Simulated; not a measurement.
# YTiO3: a trial structure relaxed, part 2 of 3

Aim: relax a trial structure of YTiO3 and see where it ends.

DFT PBE, scalar-relativistic, plane waves, PAW. Earlier steps stand in the parts before.

## 3. A loose first relaxation

input.yaml

```yaml
crystal:
  lattice:
    - [3.59194039, 0.0, 0.0]
    - [0.0, 3.59194039, 0.0]
    - [0.0, 0.0, 5.05803963]
  atoms:
    - { symbol: "Y", position: [0.5, 0.5, 0.0] }
    - { symbol: Ti, position: [0.5, 0.5, 0.5], spin: 1.0 }
    - { symbol: O, position: [0.0, 0.0, 0.0] }
    - { symbol: O, position: [0.0, 0.5, 0.0] }
    - { symbol: O, position: [0.5, 0.0, 0.0] }
basis:
  ecutwfc: 420
kpoints:
  mp_grid: { grid: [6, 6, 4] }
hamiltonian:
  xc: pbe
scf:
  occupations: { method: gaussian, width: 0.1 }
  lower_state_search: "off"
output:
  forces: true
  stress: true
  eigenvalues: true
  populations: true
magnetization:
  spin_polarized: true
relax:
  adjacent_minimum: "off"
  f_tol: 0.04
  max_steps: 70
  cell: { stress_tol: 0.4 }
```

The run is started by

```
$ dft run input.yaml --threads 1 --pin off --max-ram 2560MiB --backend cpu --events-out ev --progress --plain --runs-dir out
```

Output:

```text
Warning: RAYON_NUM_THREADS=1 ignored (pool sized by the plan → 1); use --threads N
Engine: dft, aarch64-unknown-linux-gnu
Pseudopotentials: kind: paw
Pseudopotential: Y, paw, valence charge 11, recommended cutoff 420 eV (normal), Y.paw
Pseudopotential: Ti, paw, valence charge 12, recommended cutoff 420 eV (normal), Ti.paw
Pseudopotential: O, paw, valence charge 6, recommended cutoff 420 eV (normal), O.paw
Functional definition: PBE
  parameter kappa = 0.804
  parameter beta = 0.06672455060314922
  exchange = pbe_x(kappa = kappa, mu = beta*pi^2/3)
  correlation = pbe_c(beta = beta)
Crystal: 5 atoms, lattice volume = 65.259 Å³
Basis set: ecut = 420 eV, 1265 PW (Γ), exchange–correlation on 50×50×72 points (8 copies of the dense FFT grid, shifted against one another)
Bands: 26, of which v1, the nominal top of the filled ones, is band 21 counted from 1 (20 counted from 0)
Symmetry: 16 space group operations
Space group: P4/mmm (ITA 123), of the structure as read, at distance tolerance 4.0e-5 Å
Magnetic group: BNS 123.339 (UNI 999), of the structure as read, at distance tolerance 4.0e-5 Å
k-points: 30 of 144
Non-local potential: Y, projectors of the file, l = 0: 3, l = 1: 2, l = 2: 2, l = 3: 1
Non-local potential: Ti, projectors of the file, l = 0: 3, l = 1: 2, l = 2: 3, l = 3: 1
Non-local potential: O, projectors of the file, l = 0: 2, l = 1: 2, l = 2: 1
PAW form: soft (Blöchl's): semilocal exchange-correlation on the pseudo side does not see the compensation charge
PAW one-centre angular grid: Y, 590 points (default); XC on 64 Gauss nodes
PAW one-centre angular grid: Ti, 590 points (default); XC on 64 Gauss nodes
PAW one-centre angular grid: O, 110 points (default); XC on 64 Gauss nodes
Initial density: superposition of atomic densities (chi_scale 0.1, normalization cell, long waves kept (reshape's long-wave potential 0.09 eV rms))
Starting moments: Σ|m| = 1 μB on 1 of 5 sites
Initial wavefunctions: pseudopotential atomic-orbital guess
Functional: x = pbe(κ = 0.804, μ = 0.2195149727645171), c = pbe(β = 0.06672455060314922)
SCF iter   1: F=—  HF=-8054.736323 eV  |F-HF|=—  |Δ(HF+E_count)|=         —  Δρ=2.58e-1 (↑2.58e-1 ↓2.25e-1)  dr2=2.95e2  dr2_m=4.79e-1  M=1.826 μB ∫|m|=1.846 μB  β_m=1.00  ethr=3.10e-3  ⟨swp⟩=5.3  Hψ=6878  notcnv=0
preconditioner: auto → Kerker (q_TF=auto, 2.525 Å⁻¹)  [metal: Δε(μ)=0.009 eV  Ē_g=11.168 eV  σ=0.100 eV  W_gap=0.05  n_scr=20 (ndim 8)  ℏωp=25.6 eV  f_vac=0.000  D(μ)=5.42/eV (n_scr^D=58)]
spin=Collinear: Kerker preconditioning applied to the charge; magnetization (m = ρ↑ − ρ↓) channel mixes plain (no charge-response kernel on spin).
SCF iter   2: F=—  HF=-8039.925674 eV  |F-HF|=—  |Δ(HF+E_count)|=    1.48e1  Δρ=1.45e-1 (↑1.45e-1 ↓1.02e-1)  dr2=4.72e1  dr2_m=8.60e-1  M=0.486 μB ∫|m|=0.486 μB  β_m=0.30  ethr=3.10e-3  ⟨swp⟩=4.2  Hψ=4510  notcnv=0  defer=34
SCF iter   3: F=—  HF=-8034.765861 eV  |F-HF|=—  |Δ(HF+E_count)|=    5.16e0  Δρ=6.39e-2 (↑6.39e-2 ↓5.28e-2)  dr2=8.80e0  dr2_m=1.00e-1  M=1.153 μB ∫|m|=1.155 μB  β_m=0.30  ethr=3.10e-3  ⟨swp⟩=3.4  Hψ=3773  notcnv=0  defer=28
SCF iter   4: F=—  HF=-8035.374992 eV  |F-HF|=—  |Δ(HF+E_count)|=   6.09e-1  Δρ=1.28e-1 (↑1.28e-1 ↓5.44e-2)  dr2=3.45e1  dr2_m=1.59e0  M=2.981 μB ∫|m|=2.981 μB  β_m=1.00  ethr=3.10e-3  ⟨swp⟩=3.2  Hψ=3817  notcnv=0  defer=23
SCF iter   5: F=—  HF=-8033.403574 eV  |F-HF|=—  |Δ(HF+E_count)|=    1.97e0  Δρ=4.04e-2 (↑4.04e-2 ↓2.48e-2)  dr2=4.34e0  dr2_m=1.33e-1  M=3.476 μB ∫|m|=3.476 μB  β_m=1.00  ethr=3.10e-3  ⟨swp⟩=2.6  Hψ=3502  notcnv=0  defer=23
SCF iter   6: F=—  HF=-8033.296507 eV  |F-HF|=—  |Δ(HF+E_count)|=   1.07e-1  Δρ=2.29e-2 (↑2.29e-2 ↓1.75e-2)  dr2=5.68e-1  dr2_m=1.44e-1  M=2.996 μB ∫|m|=2.996 μB  β_m=0.30  ethr=3.10e-3  ⟨swp⟩=2.3  Hψ=2393  notcnv=0  defer=30
Mixer restart at iter 6: flushing history
spin-set hold released at iteration 6 (site moments contracting): the magnetisation degrees of freedom join the quasi-Newton model from the next iteration; the mixer history was flushed
SCF iter   7: F=—  HF=-8033.364978 eV  |F-HF|=—  |Δ(HF+E_count)|=   6.85e-2  Δρ=1.53e-2 (↑1.53e-2 ↓1.40e-2)  dr2=8.02e-1  dr2_m=1.25e-2  M=3.458 μB ∫|m|=3.466 μB  β_m=0.26  ethr=1.38e-3  ⟨swp⟩=2.1  Hψ=1977  notcnv=0  defer=41
SCF iter   8: F=—  HF=-8033.358258 eV  |F-HF|=—  |Δ(HF+E_count)|=   6.72e-3  Δρ=1.18e-2 (↑1.18e-2 ↓9.37e-3)  dr2=9.59e-2  dr2_m=4.42e-2  M=3.144 μB ∫|m|=3.144 μB  β_m=0.19  ethr=1.38e-3  ⟨swp⟩=2.1  Hψ=2017  notcnv=0  defer=43
SCF iter   9: F=—  HF=-8033.392519 eV  |F-HF|=—  |Δ(HF+E_count)|=   3.43e-2  Δρ=5.80e-3 (↑5.73e-3 ↓5.80e-3)  dr2=1.90e-2  dr2_m=1.22e-2  M=3.239 μB ∫|m|=3.239 μB  β_m=0.39  ethr=2.34e-4  ⟨swp⟩=1.0  Hψ=1552  notcnv=0  defer=44
SCF iter  10: F=—  HF=-8033.419012 eV  |F-HF|=—  |Δ(HF+E_count)|=   2.65e-2  Δρ=2.86e-3 (↑2.86e-3 ↓1.62e-3)  dr2=1.27e-2  dr2_m=1.42e-3  M=3.330 μB ∫|m|=3.339 μB  β_m=0.40  ethr=4.64e-5  ⟨swp⟩=2.3  Hψ=2689  notcnv=0  defer=44
SCF iter  11: F=—  HF=-8033.419439 eV  |F-HF|=—  |Δ(HF+E_count)|=   4.27e-4  Δρ=1.87e-3 (↑1.66e-3 ↓1.87e-3)  dr2=4.72e-3  dr2_m=1.17e-3  M=3.356 μB ∫|m|=3.360 μB  β_m=0.54  ethr=3.10e-5  ⟨swp⟩=1.4  Hψ=1611  notcnv=0  defer=44
SCF iter  12: F=—  HF=-8033.419783 eV  |F-HF|=—  |Δ(HF+E_count)|=   3.45e-4  Δρ=3.60e-4 (↑3.57e-4 ↓3.60e-4)  dr2=3.79e-4  dr2_m=2.39e-5  M=3.352 μB ∫|m|=3.354 μB  β_m=0.70  ethr=1.15e-5  ⟨swp⟩=1.8  Hψ=1742  notcnv=0  defer=43
SCF iter  13: F=—  HF=-8033.419880 eV  |F-HF|=—  |Δ(HF+E_count)|=   9.71e-5  Δρ=2.49e-4 (↑2.49e-4 ↓2.34e-4)  dr2=6.59e-5  dr2_m=2.20e-5  M=3.345 μB ∫|m|=3.346 μB  β_m=0.85  ethr=9.23e-7  ⟨swp⟩=1.5  Hψ=1587  notcnv=0  defer=43
SCF iter  14: F=—  HF=-8033.420169 eV  |F-HF|=—  |Δ(HF+E_count)|=   2.89e-4  Δρ=1.52e-4 (↑1.27e-4 ↓1.52e-4)  dr2=4.82e-5  dr2_m=2.77e-6  M=3.341 μB ∫|m|=3.343 μB  β_m=0.90  ethr=1.61e-7  ⟨swp⟩=2.2  Hψ=2199  notcnv=0  defer=43
SCF iter  15: F=—  HF=-8033.420174 eV  |F-HF|=—  |Δ(HF+E_count)|=   4.94e-6  Δρ=7.05e-5 (↑7.05e-5 ↓1.65e-5)  dr2=7.57e-6  dr2_m=6.79e-7  M=3.344 μB ∫|m|=3.344 μB  β_m=0.92  ethr=1.18e-7  ⟨swp⟩=1.7  Hψ=1639  notcnv=0  defer=43
SCF iter  16: F=—  HF=-8033.420175 eV  |F-HF|=—  |Δ(HF+E_count)|=   7.28e-7  Δρ=3.78e-5 (↑3.78e-5 ↓8.71e-6)  dr2=1.39e-6  dr2_m=2.68e-7  M=3.345 μB ∫|m|=3.346 μB  β_m=0.96  ethr=1.85e-8  ⟨swp⟩=1.5  Hψ=1611  notcnv=0  defer=43
iter 17 did not close the SCF: its close was put off for a magnetic moment that had not settled (scf_convergence_deferred on its scf_iter line)
SCF iter  17: F=-8033.420175 eV  HF=-8033.420175 eV  |F-HF|=5.00e-8  |Δ(HF+E_count)|=   1.09e-7  Δρ=1.19e-5 (↑1.19e-5 ↓8.30e-6)  dr2=7.68e-8  dr2_m=4.59e-8  M=3.346 μB ∫|m|=3.347 μB  β_m=0.98  ethr=2.44e-10  ⟨swp⟩=5.5  Hψ=6102  notcnv=0
iter 18 did not close the SCF: its close was put off for a magnetic moment that had not settled (scf_convergence_deferred on its scf_iter line)
SCF iter  18: F=-8033.420175 eV  HF=-8033.420175 eV  |F-HF|=8.69e-8  |Δ(HF+E_count)|=   1.77e-8  Δρ=1.06e-5 (↑1.06e-5 ↓2.19e-6)  dr2=9.89e-8  dr2_m=1.84e-8  M=3.346 μB ∫|m|=3.347 μB  β_m=0.92  ethr=1.87e-10  ⟨swp⟩=2.0  Hψ=5470  notcnv=0
SCF iter  19: F=-8033.420175 eV  HF=-8033.420175 eV  |F-HF|=5.07e-10  |Δ(HF+E_count)|=  4.67e-10  Δρ=1.14e-6 (↑9.93e-7 ↓1.14e-6)  dr2=8.75e-10  dr2_m=4.21e-10  M=3.346 μB ∫|m|=3.347 μB  ethr=1.87e-10  ⟨swp⟩=2.0  Hψ=4891  notcnv=0
SCF 1 converged in 19 iterations: F = -8033.420175 eV  dr2 = 8.75e-10
relax step   1: F+E_penalty+E_count = -8033.42017520 eV  Δ(F+E_penalty+E_count) = +0.000e0 eV  max|allowed force component| = 9.861e-30 eV/Å  Δτ_max = 0.0000 Å  P = +96.927 GPa  Ω = 65.259 Å³  (19 SCF iters, dr2 threshold 1.00e-7 eV, accepted)
[... from here on, the SCF cycles and remarks between the steps are left out ...]
relax step   2: F+E_penalty+E_count = -8037.79560285 eV  Δ(F+E_penalty+E_count) = -4.375e0 eV  max|allowed force component| = 2.603e-30 eV/Å  Δτ_max = 0.0000 Å  P = +58.538 GPa  Ω = 73.156 Å³  energy of the carried Pulay correction = -2.126e-2 eV  (16 SCF iters, dr2 threshold 5.00e-7 eV, accepted)
relax step   3: F+E_penalty+E_count = -8040.36616484 eV  Δ(F+E_penalty+E_count) = -2.571e0 eV  max|allowed force component| = 1.317e-29 eV/Å  Δτ_max = 0.0000 Å  P = +29.831 GPa  Ω = 81.787 Å³  energy of the carried Pulay correction = -4.198e-2 eV  (16 SCF iters, dr2 threshold 5.00e-7 eV, accepted)
relax step   4: F+E_penalty+E_count = -8041.60892916 eV  Δ(F+E_penalty+E_count) = -1.243e0 eV  max|allowed force component| = 1.240e-28 eV/Å  Δτ_max = 0.0000 Å  P = +7.470 GPa  Ω = 93.292 Å³  energy of the carried Pulay correction = -6.740e-2 eV  (15 SCF iters, dr2 threshold 5.00e-7 eV, accepted)
relax step   5: F+E_penalty+E_count = -8041.71322913 eV  Δ(F+E_penalty+E_count) = -1.043e-1 eV  max|allowed force component| = 5.206e-30 eV/Å  Δτ_max = 0.0000 Å  P = +0.673 GPa  Ω = 98.039 Å³  energy of the carried Pulay correction = -7.701e-2 eV  (14 SCF iters, dr2 threshold 5.00e-7 eV, accepted)
relax step   6: F+E_penalty+E_count = -8041.71369531 eV  Δ(F+E_penalty+E_count) = -4.662e-4 eV  max|allowed force component| = 2.524e-30 eV/Å  Δτ_max = 0.0000 Å  P = +0.025 GPa  Ω = 98.448 Å³  energy of the carried Pulay correction = -7.773e-2 eV  (9 SCF iters, dr2 threshold 5.00e-7 eV, accepted)
relax step   7: F+E_penalty+E_count = -8042.46948224 eV  Δ(F+E_penalty+E_count) = -7.558e-1 eV  max|allowed force component| = 1.720e-29 eV/Å  Δτ_max = 0.0000 Å  P = +8.464 GPa  Ω = 98.448 Å³  stress off target by 9.10e0 GPa  SCF on the basis re-selected at this cell (its energy is not comparable with the rows above)  (12 SCF iters)
relax step   8: F+E_penalty+E_count = -8042.73332566 eV  Δ(F+E_penalty+E_count) = -2.638e-1 eV  max|allowed force component| = 4.607e-29 eV/Å  Δτ_max = 0.0000 Å  P = +4.415 GPa  Ω = 105.776 Å³  energy of the carried Pulay correction = -2.336e-2 eV  (17 SCF iters, dr2 threshold 5.00e-7 eV, accepted)
relax step   9: F+E_penalty+E_count = -8042.84349762 eV  Δ(F+E_penalty+E_count) = -1.102e-1 eV  max|allowed force component| = 4.497e-30 eV/Å  Δτ_max = 0.0000 Å  P = +1.228 GPa  Ω = 112.333 Å³  energy of the carried Pulay correction = -5.562e-2 eV  (18 SCF iters, dr2 threshold 5.00e-7 eV, accepted)
relax step  10: F+E_penalty+E_count = -8042.84975937 eV  Δ(F+E_penalty+E_count) = -6.262e-3 eV  max|allowed force component| = 4.339e-30 eV/Å  Δτ_max = 0.0000 Å  P = -0.627 GPa  Ω = 116.921 Å³  energy of the carried Pulay correction = -7.891e-2 eV  (14 SCF iters, dr2 threshold 5.00e-7 eV, accepted)
relax step  11: F+E_penalty+E_count = -8042.85581365 eV  Δ(F+E_penalty+E_count) = -6.054e-3 eV  max|allowed force component| = 2.445e-30 eV/Å  Δτ_max = 0.0000 Å  P = -0.022 GPa  Ω = 116.068 Å³  energy of the carried Pulay correction = -7.497e-2 eV  (10 SCF iters, dr2 threshold 5.00e-7 eV, accepted)
relax step  12: F+E_penalty+E_count = -8043.00079966 eV  Δ(F+E_penalty+E_count) = -1.450e-1 eV  max|allowed force component| = 1.459e-29 eV/Å  Δτ_max = 0.0000 Å  P = +1.118 GPa  Ω = 116.068 Å³  stress off target by 2.60e0 GPa  SCF on the basis re-selected at this cell (its energy is not comparable with the rows above)  (13 SCF iters)
relax step  13: F+E_penalty+E_count = -8043.04454969 eV  Δ(F+E_penalty+E_count) = -4.375e-2 eV  max|allowed force component| = 5.441e-29 eV/Å  Δτ_max = 0.0000 Å  P = +0.609 GPa  Ω = 120.257 Å³  energy of the carried Pulay correction = -1.111e-2 eV  (16 SCF iters, dr2 threshold 5.00e-7 eV, accepted)
relax step  14: F+E_penalty+E_count = -8043.04772297 eV  Δ(F+E_penalty+E_count) = -3.173e-3 eV  max|allowed force component| = 7.455e-30 eV/Å  Δτ_max = 0.0000 Å  P = +0.093 GPa  Ω = 124.528 Å³  energy of the carried Pulay correction = -2.544e-2 eV  (14 SCF iters, dr2 threshold 5.00e-7 eV, accepted)
relax step  15: F+E_penalty+E_count = -8043.09194791 eV  Δ(F+E_penalty+E_count) = -4.422e-2 eV  max|allowed force component| = 2.603e-30 eV/Å  Δτ_max = 0.0000 Å  P = +0.333 GPa  Ω = 124.528 Å³  stress off target by 7.44e-1 GPa  SCF on the basis re-selected at this cell (its energy is not comparable with the rows above)  (12 SCF iters)
relax step  16: F+E_penalty+E_count = -8043.09409270 eV  Δ(F+E_penalty+E_count) = -2.145e-3 eV  max|allowed force component| = 2.398e-29 eV/Å  Δτ_max = 0.0000 Å  P = +0.120 GPa  Ω = 126.906 Å³  energy of the carried Pulay correction = -5.550e-3 eV  (11 SCF iters, dr2 threshold 5.00e-7 eV, accepted)
relax step  17: F+E_penalty+E_count = -8043.09173802 eV  Δ(F+E_penalty+E_count) = +2.355e-3 eV  max|allowed force component| = 7.699e-29 eV/Å  Δτ_max = 0.0000 Å  P = +0.009 GPa  Ω = 128.383 Å³  energy of the carried Pulay correction = -9.386e-3 eV  (17 SCF iters, accepted)
relax step  18: F+E_penalty+E_count = -8043.10337671 eV  Δ(F+E_penalty+E_count) = -1.164e-2 eV  max|allowed force component| = 1.085e-28 eV/Å  Δτ_max = 0.0000 Å  P = +0.061 GPa  Ω = 128.383 Å³  stress off target by 2.25e-1 GPa  SCF on the basis re-selected at this cell (its energy is not comparable with the rows above)  (12 SCF iters)
basis re-selected at this cell: Δ(F+E_penalty+E_count) = -1.164e-2 eV, ΔP = +0.052 GPa vs the last step (what re-selecting the basis moved, of the pressure what is left beyond the Pulay correction that the steps carried, after the strain that the cell walked since its last selection, with what the two solves' SCF thresholds leave and, on support functions, any second-order correction that the steps lacked; it is no measure of the basis error at this ecutwfc). This SCF's stress stands 2.25e-1 GPa from its target on what of the cell is left free (relax.cell.stress_tol is 4.00e-1 GPa) and its largest allowed force component is 1.09e-28 eV/Å (relax.f_tol is 4.00e-2 eV/Å): within both
SCF converged after 12 iterations
Magnetization: 2.4894 μB (21.7447 up, 19.2553 down)
Absolute magnetization: 3.1393 μB (∫|ρ↑−ρ↓|, with the PAW one-centre terms)
Spin contamination: 0.3293 ħ² per cell (⟨S²⟩ above its minimum at these occupations)
Per-site moments (μB) at R_I (Å): [(0.009723599795100069, 0.8794096464077874), (2.307200189429837, 1.4564897270341148), (-0.21664085886914056, 0.8794096464077874), (-0.04318725181044111, 0.8794096464077874), (-0.043187251810441085, 0.8794096464077874)]
Free energy (F): -8043.103377 eV
Harris-Foulkes:  -8043.103377 eV  (|F-HF|=1.76e-10)
Internal energy: -8043.060882 eV  (E = F + TS)
E sigma→0 (E₀):  -8043.082129 eV
Entropy (-TS):   -0.042495 eV (-8.499 meV/atom)
Fermi energy:    3.348532 eV
--- Per-component energies (eV) ---
  E_band       = -526.907696
  E_kinetic    = 1088.337941
  E_local      = -4269.489344  (includes V_loc(G=0)·N_el)
  E_nonlocal   = 209.966138
  E_hartree    = 1684.872835
  E_xc         = -485.278098
  E_vxc        = -593.905721  (∫ρ·V_xc dr)
  E_paw        = -4346.811911  (= ΣΔE_a)
  E_vpaw       = -331.569194  (= ΣTr[D̂ρ^β])
  E_aug_tail   = 0.006983  (compensation charges beyond the density's cutoff)
  E_ewald      = -1924.665425
  E_smearing   = -0.042495  (= −TS)
  E_closure    = 0.000000  (closes the sum)
  Σ components = -8043.103377   (vs F -8043.103377, Δ=0.00e0)
--- Forces (eV/Å), atoms counted from 1 ---
  atom   1  Y     -0.00000000    -0.00000000    -0.00000000
  atom   2  Ti     0.00000000     0.00000000    -0.00000000
  atom   3  O     -0.00000000     0.00000000     0.00000000
  atom   4  O      0.00000000     0.00000000     0.00000000
  atom   5  O      0.00000000     0.00000000    -0.00000000
  max |Σ_I F_I| component: 1.51e-28 eV/Å
--- Stress (GPa, compression-positive) ---
       -0.021251       0.000000      -0.000000
        0.000000      -0.021251      -0.000000
       -0.000000      -0.000000       0.225466
  P = ⅓ Tr σ = 0.0610 GPa (0.610 kbar)
--- Band table (eV; the first three rows and the last of 60) ---
  k-point 0 ↑: bands = ["-54.7521", "-37.5975", "-31.0577", "-31.0577", "-31.0570", "-17.9313", "-17.7345", "-17.7345", "-14.8892", "-13.6600", "-11.5092", "-1.1969", "-1.1969", "0.1751", "0.9173", "1.6356", "2.1352", "2.1352", "2.4415", "2.5626", "3.1998", "3.5062", "3.5062", "3.8077", "5.5071", "5.5071"]
[... 3 lines left out ...]
--- Relaxed structure (14 steps of the walk, 14 accepted, 4 SCFs on fresh bases) ---
  F+E_penalty+E_count = -8043.10337671 eV   max|allowed force component| = 1.085e-28 eV/Å   (the final SCF, on the basis selected at the relaxed cell)
  cell:  # Å, volume = 128.3831 Å³
    - [4.263804346219576, 4.897047425541303e-33, 0.0]
    - [2.1478278182198697e-33, 4.263804346219576, 0.0]
    - [0.0, 0.0, 7.061768373498738]
  atoms:
    - { symbol: Y, position: [0.49999999999999994, 0.49999999999999994, 0.0] }
    - { symbol: Ti, position: [0.49999999999999994, 0.49999999999999994, 0.5] }
    - { symbol: O, position: [1.2884181686509963e-35, -3.869140705026583e-36, 0.0] }
    - { symbol: O, position: [-1.5099724232043971e-35, 0.49999999999999994, 0.0] }
    - { symbol: O, position: [0.49999999999999994, 5.804631473109996e-36, 0.0] }
--- Löwdin populations: 5 sites ---
  site symbol       q [e]    m [muB]
     0      Y      9.9500     0.0679
     1     Ti     11.6148     2.7071
     2      O      6.2959    -0.2378
     3      O      6.4899    -0.0457
     4      O      6.4899    -0.0457
  spilling = 0.003889 (of n_electrons = 41.000000)
```

It took 4.4 min on 1 thread of Arm Neoverse V1, shared host; peak memory 0.49 GiB.

Step by step:

| step | energy from step 1 (eV/cell) | largest force component (eV/Å) | pressure (GPa) | volume (Å³) |
| --- | --- | --- | --- | --- |
| 1 | 0.0000 | 0.0000 | 96.93 | 65.26 |
| 2 | -4.3754 | 0.0000 | 58.54 | 73.16 |
| 3 | -6.9460 | 0.0000 | 29.83 | 81.79 |
| 4 | -8.1888 | 0.0000 | 7.47 | 93.29 |
| 5 | -8.2931 | 0.0000 | 0.67 | 98.04 |
| 6 | -8.2935 | 0.0000 | 0.03 | 98.45 |
| 7 | -9.0493 | 0.0000 | 8.46 | 98.45 |
| 8 | -9.3132 | 0.0000 | 4.42 | 105.78 |
| 9 | -9.4233 | 0.0000 | 1.23 | 112.33 |
| 10 | -9.4296 | 0.0000 | -0.63 | 116.92 |
| 11 | -9.4356 | 0.0000 | -0.02 | 116.07 |
| 12 | -9.5806 | 0.0000 | 1.12 | 116.07 |
| 13 | -9.6244 | 0.0000 | 0.61 | 120.26 |
| 14 | -9.6275 | 0.0000 | 0.09 | 124.53 |
| 15 | -9.6718 | 0.0000 | 0.33 | 124.53 |
| 16 | -9.6739 | 0.0000 | 0.12 | 126.91 |
| 17 | -9.6716 | 0.0000 | 0.01 | 128.38 |
| 18 | -9.6832 | 0.0000 | 0.06 | 128.38 |

Step 1 is the start. Steps 7, 12, 15, 18 each repeat the geometry before them on a plane-wave basis chosen anew, so the energy can jump there without any move. The walk judges its steps with a correction for the finite basis (Pulay term) that this column leaves out, so accepted steps can climb here and lower ones be refused.

|  | before | after | change |
| --- | --- | --- | --- |
| a (Å) | 3.592 | 4.264 | +18.7 % |
| b (Å) | 3.592 | 4.264 | +18.7 % |
| c (Å) | 5.058 | 7.062 | +39.6 % |
| volume (Å³/atom) | 13.05 | 25.68 | +96.7 % |
| shortest distance (Å) | 1.796 | 2.132 | +18.7 % |
| space group (0.01 Å) | P4/mmm | P4/mmm | same |


The run keeps the 16 symmetry operations of the start, so it could not have lowered the symmetry.

Site by site:

```csv
atom,moment in the atom's sphere (μB),Löwdin electrons
Y1,0.01,9.95
Ti2,2.31,11.61
O3,-0.22,6.30
O4,-0.04,6.49
O5,-0.04,6.49
```

The Löwdin counts miss 0.16 of the 41 electrons, which the atomic orbitals do not span, so they are no charges.

[end of part 2 of 3]
